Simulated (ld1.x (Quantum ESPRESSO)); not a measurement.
# Dy: generating and testing a PAW potential

Task: generate the file, and judge it by its errors in other configurations, its logarithmic derivatives, its ghosts and its cutoff.

Method: ld1.x (Quantum ESPRESSO) 7.5, PBE, scalar-relativistic.

## 1. The design

Typed settings, in words:

- element: dysprosium (Dy, Z = 66)
- type: PAW
- frozen core: [Kr] 4d10
- valence charge: 20
- reference configuration: 4f10 5s2 5p6 5d0 6s2 6p0
- partial waves: 5s (bound): rcut 1.90, rcutus 2.60 bohr; 6s (bound): rcut 1.90, rcutus 2.60 bohr; 5p (bound): rcut 2.05, rcutus 2.60 bohr; 6p (bound, empty): rcut 2.05, rcutus 2.60 bohr; 5d (bound, empty): rcut 3.75, rcutus 4.35 bohr; 5d channel at 2 Ry: rcut 3.75, rcutus 4.35 bohr; 4f (bound): rcut 1.45, rcutus 1.65 bohr; 4f channel at 1.8 Ry: rcut 1.45, rcutus 1.65 bohr
- local potential: all-electron potential smoothed inside 2.34 bohr (lloc = -2)
- core correction: Bessel-smoothed model core, default radius (core density twice the valence density)
- augmentation charge: PSQ, inside the norm-conserving radii

An earlier all-electron run gives the scale for the radii.

All-electron outer shells of the reference configuration (PBE, scalar-relativistic, ld1.x):

| shell | level (eV) | outermost node (bohr) | outermost maximum (bohr) |
| --- | --- | --- | --- |
| 4p | -291.60 | 0.28 | 0.51 |
| 4d | -153.01 | 0.26 | 0.53 |
| 5s | -48.92 | 0.63 | 1.16 |
| 5p | -25.35 | 0.67 | 1.33 |
| 6s | -3.75 | 1.57 | 3.48 |
| 4f | -3.11 | – | 0.54 |
| 5d | -1.17 | 0.76 | 2.11 |
| 6p | -1.16 | 1.93 | 4.82 |

## 2. Generating the potential

File Dy.in:

```
 &input
   title='Dy', zed=66., rel=1, dft='PBE', iswitch=3,
   config='[Xe] 4f10 5d0 6s2 6p0',
   nld=4, rlderiv=4.70, eminld=-6.0, emaxld=5.0, deld=0.02
 /
 &inputp
   pseudotype=3, lpaw=.true., tm=.true., lloc=-2, rcloc=2.34,
   nlcc=.true., new_core_ps=.true.,
   which_augfun='PSQ', rmatch_augfun_nc=.true.,
   file_pseudopw='Dy.UPF', file_wfcaegen='ae.wfc', file_wfcncgen='nc.wfc', file_beta='beta', file_chi='chi', file_wfcusgen='us.wfc'
 /
8
5S  1  0   2.00   0.00  1.90  2.60  0.0
6S  2  0   2.00   0.00  1.90  2.60  0.0
5P  2  1   6.00   0.00  2.05  2.60  0.0
6P  3  1   0.00   0.00  2.05  2.60  0.0
5D  3  2   0.00   0.00  3.75  4.35  0.0
5D  3  2   0.00   2.00  3.75  4.35  0.0
4F  4  3  10.00   0.00  1.45  1.65  0.0
4F  4  3   0.00   1.80  1.45  1.65  0.0
 &test
   configts(1)='4f10 5s2 5p6 5d0 6s2 6p0'
 /
```

Command:

```sh
$ ld1.x < Dy.in > Dy.out
```

The output, Dy.out (without the banner and most projector matrices):

```text
     Program LD1 v.7.5
     --------------------------- All-electron run ----------------------------

     Dy
     scalar relativistic calculation

     atomic number is 66.00
     dft =PBE   lsd =0 sic =0 latt =0  beta=0.20 tr2=1.0E-14
     Exchange-correlation= PBE
                           (   1   4   3   4   0   0   0)
     mesh =1265 r(mesh) = 100.51885 a.u. xmin = -7.00 dx = 0.01250
     1 Ry =  13.60569312 eV, c = 137.03599908

     n l     nl                  e(Ry)          e(Ha)          e(eV)
     1 0     1S 1( 2.00)     -3944.1473     -1972.0737    -53662.8578
     2 0     2S 1( 2.00)      -656.7874      -328.3937     -8936.0482
     2 1     2P 1( 6.00)      -582.7096      -291.3548     -7928.1676
     3 0     3S 1( 2.00)      -146.1942       -73.0971     -1989.0740
     3 1     3P 1( 6.00)      -123.4577       -61.7288     -1679.7271
     4 0     4S 1( 2.00)       -28.9153       -14.4576      -393.4120
     4 1     4P 1( 6.00)       -21.4321       -10.7160      -291.5981
     3 2     3D 1(10.00)       -94.2416       -47.1208     -1282.2229
     5 0     5S 1( 2.00)        -3.5954        -1.7977       -48.9178
     5 1     5P 1( 6.00)        -1.8631        -0.9315       -25.3485
     4 2     4D 1(10.00)       -11.2462        -5.6231      -153.0128
     4 3     4F 1(10.00)        -0.2284        -0.1142        -3.1081
     5 2     5D 1( 0.00)        -0.0860        -0.0430        -1.1706
     6 0     6S 1( 2.00)        -0.2753        -0.1377        -3.7460
     6 1     6P 1( 0.00)        -0.0852        -0.0426        -1.1592

     final scf error:  4.5E-15 reached in  29 iterations

     Etot =  -24314.518395 Ry,  -12157.259197 Ha, -330815.875713 eV

     Ekin =   26234.785417 Ry,   13117.392708 Ha,  356942.439526 eV
     Encl =  -59505.737388 Ry,  -29752.868694 Ha, -809616.801953 eV
     Eh   =    9482.429443 Ry,    4741.214722 Ha,  129015.025066 eV
     Exc  =    -525.995867 Ry,    -262.997934 Ha,   -7156.538353 eV

     normalization and overlap integrals

     s(1S/1S) =  1.000000  <r> =   0.0211  <r2> =    0.0006  r(max) =   0.0134
     s(2S/2S) =  1.000000  <r> =   0.0898  <r2> =    0.0095  r(max) =   0.0760
     s(2P/2P) =  1.000000  <r> =   0.0795  <r2> =    0.0077  r(max) =   0.0614
     s(3S/3S) =  1.000000  <r> =   0.2345  <r2> =    0.0628  r(max) =   0.2145
     s(3P/3P) =  1.000000  <r> =   0.2334  <r2> =    0.0631  r(max) =   0.2118
     s(4S/4S) =  1.000000  <r> =   0.5299  <r2> =    0.3169  r(max) =   0.4955
     s(4P/4P) =  1.000000  <r> =   0.5616  <r2> =    0.3588  r(max) =   0.5145
     s(3D/3D) =  1.000000  <r> =   0.2121  <r2> =    0.0528  r(max) =   0.1734
     s(5S/5S) =  1.000000  <r> =   1.3013  <r2> =    1.9082  r(max) =   1.1593
     s(5P/5P) =  1.000000  <r> =   1.5468  <r2> =    2.7304  r(max) =   1.3302
     s(4D/4D) =  1.000000  <r> =   0.6098  <r2> =    0.4317  r(max) =   0.5341
     s(4F/4F) =  1.000000  <r> =   0.8818  <r2> =    1.0934  r(max) =   0.5408
     s(5D/5D) =  1.000000  <r> =   3.5232  <r2> =   16.1394  r(max) =   2.1124
     s(6S/6S) =  1.000000  <r> =   4.1141  <r2> =   19.3101  r(max) =   3.4828
     s(6P/6P) =  1.000000  <r> =   5.9474  <r2> =   40.9488  r(max) =   4.8203

     ------------------------ End of All-electron run ------------------------

     --------------------- Generating PAW atomic setup --------------------

      Generating local potential from pseudized AE potential:
      Matching radius rcloc =   2.3400
      Enforcing V''(0)=0 (lloc=-2)

      Local pseudo, rcloc= 2.364 Estimated cut-off energy=     5.79 Ry

      Computing core charge for nlcc:

       r > 0.75 : true rho core
      Core charge pseudized with two Bessel functions
      Integrated core pseudo-charge :  27.09
      Wfc-us  5S rcutus= 2.613  Estimated cut-off energy=     8.50 Ry
      Wfc-us  6S rcutus= 2.613  Estimated cut-off energy=    17.32 Ry
      Wfc-us  5P rcutus= 2.613  Estimated cut-off energy=    12.61 Ry
      Wfc-us  6P rcutus= 2.613  Estimated cut-off energy=    23.52 Ry
      Wfc-us  5D rcutus= 4.307  Estimated cut-off energy=     6.20 Ry
      Wfc-us  5D rcutus= 4.307  Estimated cut-off energy=     8.44 Ry
      Wfc-us  4F rcutus= 1.666  Estimated cut-off energy=    57.65 Ry
      Wfc-us  4F rcutus= 1.666  Estimated cut-off energy=    49.60 Ry

     Required augmentation: PSQ   radius:    4.350000
      Problem with multipole  5  2:  5  2 l3=  4      0.0000244

     Q pseudized with Bessel functions
     Expected ecutrho=     280.7542 due to l1=  3   l2=  3

     Estimated PAW energy = -777.124642 Ryd

     The PAW screened D coefficients
    -1.89832     0.48081     0.00000     0.00000     0.00000     0.00000
     0.00000     0.00000
     0.48081     0.00360     0.00000     0.00000     0.00000     0.00000
     0.00000     0.00000
     0.00000     0.00000    -1.42914    -0.18749     0.00000     0.00000
     0.00000     0.00000
     0.00000     0.00000    -0.18749    -0.28443     0.00000     0.00000
     0.00000     0.00000
     0.00000     0.00000     0.00000     0.00000    -0.11802     0.06566
     0.00000     0.00000
     0.00000     0.00000     0.00000     0.00000     0.06566     0.27833
     0.00000     0.00000
     0.00000     0.00000     0.00000     0.00000     0.00000     0.00000
    -2.19990     0.22509
     0.00000     0.00000     0.00000     0.00000     0.00000     0.00000
     0.22509     0.33918

     The PAW descreened D coefficients (US)
    -1.14728    -0.62109     0.00000     0.00000     0.00000     0.00000
     0.00000     0.00000
    -0.62109    -1.57580     0.00000     0.00000     0.00000     0.00000
     0.00000     0.00000
     0.00000     0.00000    -0.60562    -0.49585     0.00000     0.00000
     0.00000     0.00000
     0.00000     0.00000    -0.49585    -1.57519     0.00000     0.00000
     0.00000     0.00000
     0.00000     0.00000     0.00000     0.00000     0.60887     0.85212
     0.00000     0.00000
     0.00000     0.00000     0.00000     0.00000     0.85212     0.70054
     0.00000     0.00000
     0.00000     0.00000     0.00000     0.00000     0.00000     0.00000
     0.03726     1.43954
     0.00000     0.00000     0.00000     0.00000     0.00000     0.00000
     1.43954     0.98457

     ------------------- End of pseudopotential generation -------------------

     [... the all-electron block is printed once more ...]


     Computing logarithmic derivative in   4.67213
     Computing logarithmic derivative in   4.67213
     Computing the partial wave expansion
     R is outside the sphere for l=    0 j= 0.00
     R is outside the sphere for l=    0 j= 0.00
     R is outside the sphere for l=    1 j= 0.00
     R is outside the sphere for l=    1 j= 0.00
     R is outside the sphere for l=    2 j= 0.00
     R is outside the sphere for l=    2 j= 0.00
     R is outside the sphere for l=    3 j= 0.00
     R is outside the sphere for l=    3 j= 0.00

     ---------------------- Testing the pseudopotential ----------------------

     Dy
     scalar relativistic calculation

     atomic number is 66.00   valence charge is 20.00
     dft = SLA  PW   PBX  PBC   lsd =0 sic =0 latt =0  beta=0.20 tr2=1.0E-14
     mesh =1265 r(mesh) = 100.51885 xmin = -7.00 dx = 0.01250

     n l     nl             e AE (Ry)        e PS (Ry)    De AE-PS (Ry)
     4 3     4F   1(10.00)       -0.22844       -0.22860        0.00016
     1 0     5S   1( 2.00)       -3.59539       -3.59552        0.00012
     2 1     5P   1( 6.00)       -1.86308       -1.86320        0.00011
     3 2     5D   1( 0.00)       -0.08603       -0.08610        0.00006
     2 0     6S   1( 2.00)       -0.27532       -0.27537        0.00005
     3 1     6P   1( 0.00)       -0.08520       -0.08524        0.00004

     eps = 2.0E-15  iter =  9

     Etot =  -24314.518395 Ry,  -12157.259197 Ha, -330815.875713 eV
     Etotps =  -777.124661 Ry,    -388.562331 Ha,  -10573.319658 eV

     Ekin =     561.975546 Ry,     280.987773 Ha,    7646.066825 eV
     Encl =   -1096.583011 Ry,    -548.291506 Ha,  -14919.771937 eV
     Ehrt =     283.478432 Ry,     141.739216 Ha,    3856.920551 eV
     Ecxc =    -525.995628 Ry,    -262.997814 Ha,   -7156.535098 eV
     (Ecc =    -106.618395 Ry,     -53.309198 Ha,   -1450.617164 eV)

     ---------------------- End of pseudopotential test ----------------------
```

Wall time 2.8 s (1 thread of Neoverse-V2, shared host). This counts the later configuration tests of the new file too.

Partial waves on a coarse radial grid (AE all-electron, PS pseudo):

| r (bohr) | 5d AE | 5d PS | 4f AE | 4f PS |
| --- | --- | --- | --- | --- |
| 0.217 | 0.0515 | 0.0007 | 0.4901 | 0.0039 |
| 0.435 | -0.2036 | 0.0055 | 1.0361 | 0.0526 |
| 0.652 | -0.1042 | 0.0179 | 1.0476 | 0.1939 |
| 0.870 | 0.1016 | 0.0404 | 0.8815 | 0.3913 |
| 1.088 | 0.2770 | 0.0739 | 0.7065 | 0.5286 |
| 1.305 | 0.3976 | 0.1174 | 0.5612 | 0.5321 |
| 1.522 | 0.4718 | 0.1689 | 0.4464 | 0.4462 |
| 1.740 | 0.5122 | 0.2253 | 0.3569 | 0.3569 |
| 1.957 | 0.5295 | 0.2819 | 0.2878 | 0.2878 |
| 2.175 | 0.5322 | 0.3351 | 0.2339 | 0.2339 |
| 2.392 | 0.5258 | 0.3807 | 0.1920 | 0.1920 |
| 2.610 | 0.5140 | 0.4160 | 0.1589 | 0.1589 |
| 2.827 | 0.4992 | 0.4394 | 0.1327 | 0.1327 |
| 3.045 | 0.4829 | 0.4510 | 0.1117 | 0.1117 |
| 3.262 | 0.4659 | 0.4517 | 0.0948 | 0.0948 |
| 3.480 | 0.4485 | 0.4437 | 0.0810 | 0.0810 |
| 3.697 | 0.4307 | 0.4299 | 0.0696 | 0.0696 |
| 3.915 | 0.4126 | 0.4127 | 0.0600 | 0.0600 |
| 4.132 | 0.3945 | 0.3945 | 0.0520 | 0.0520 |
| 4.350 | 0.3761 | 0.3761 | 0.0452 | 0.0452 |
| 4.567 | 0.3578 | 0.3578 | 0.0393 | 0.0393 |
| 4.785 | 0.3397 | 0.3397 | 0.0343 | 0.0343 |
| 5.002 | 0.3219 | 0.3219 | 0.0300 | 0.0300 |
| 5.220 | 0.3044 | 0.3044 | 0.0262 | 0.0262 |
| 5.437 | 0.2876 | 0.2876 | 0.0230 | 0.0230 |
| 5.655 | 0.2714 | 0.2714 | 0.0201 | 0.0201 |

[end of part 1 of 2]
